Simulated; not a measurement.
# EuAg4Sb2: the cost of one run

Method: DFT PBE+U (U_eff = 6 eV on Eu 4f), scalar-relativistic, plane waves, PAW.

### 1 The starting structure

Symmetry: R-3m, No. 166, trigonal system. The conventional cell has a = 4.724 Å, b = 4.724 Å, c = 24.689 Å, α = 90.00°, β = 90.00°, γ = 120.00°. Eu (site symmetry -3m) is surrounded by 6 Sb at 3.32 Å and 8 Ag at 3.50 to 3.69 Å. Around Ag (site symmetry 3m) lie 4 Sb at 2.82 to 3.16 Å and 6 Ag at 2.91 to 2.99 Å. Ag (site symmetry 3m) has 3 Sb at 2.79 Å and 3 Ag at 2.91 Å as nearest neighbours. Sb (site symmetry 3m) has 7 Ag at 2.79 to 3.16 Å as nearest neighbours.

Coordinates:

```
Eu Ag Sb
1.0
     2.36195    1.36367    8.22967
    -2.36195    1.36367    8.22967
     0.00000   -2.72734    8.22967
Eu Ag Sb
1 4 2
Direct
  0.00000 0.00000 0.00000
  0.14196 0.14196 0.14196
  0.85804 0.85804 0.85804
  0.43411 0.43411 0.43411
  0.56589 0.56589 0.56589
  0.25634 0.25634 0.25634
  0.74366 0.74366 0.74366
```

The moments start at Eu 7.00 μB.

### 2 First run, at the start cell

Contents of input.yaml:

```yaml
crystal:
  lattice:
    - [2.36195, 1.3636724683, 8.2296666667]
    - [-2.36195, 1.3636724683, 8.2296666667]
    - [0.0, -2.7273449366, 8.2296666667]
  atoms:
    - { symbol: Eu, position: [0.0, 0.0, 0.0], spin: 7.0 }
    - { symbol: Ag, position: [0.14196, 0.14196, 0.14196] }
    - { symbol: Ag, position: [0.85804, 0.85804, 0.85804] }
    - { symbol: Ag, position: [0.43411, 0.43411, 0.43411] }
    - { symbol: Ag, position: [0.56589, 0.56589, 0.56589] }
    - { symbol: Sb, position: [0.25634, 0.25634, 0.25634] }
    - { symbol: Sb, position: [0.74366, 0.74366, 0.74366] }
basis:
  ecutwfc: 420
  ecutrho_ratio: 4
kpoints:
  mp_grid: { grid: [4, 4, 4] }
hamiltonian:
  xc: pbe
  hubbard: { sites: [{ species: Eu, l: f, u_eff: 6.0 }] }
scf:
  occupations: { method: gaussian, width: 0.05 }
output:
  forces: true
  stress: true
  eigenvalues: true
  populations: true
  hubbard: { sites: [{ species: Eu, l: f }] }
magnetization:
  spin_polarized: true
```

Run with:

```
> dft run input.yaml --threads 8 --pin off --max-ram 22528MiB --backend cpu --events-out ev --progress --plain --runs-dir out
```

What time and memory should one allow on 8 threads of Arm Neoverse V1, shared host?

About 10 s, with a peak of 0.95 GiB.
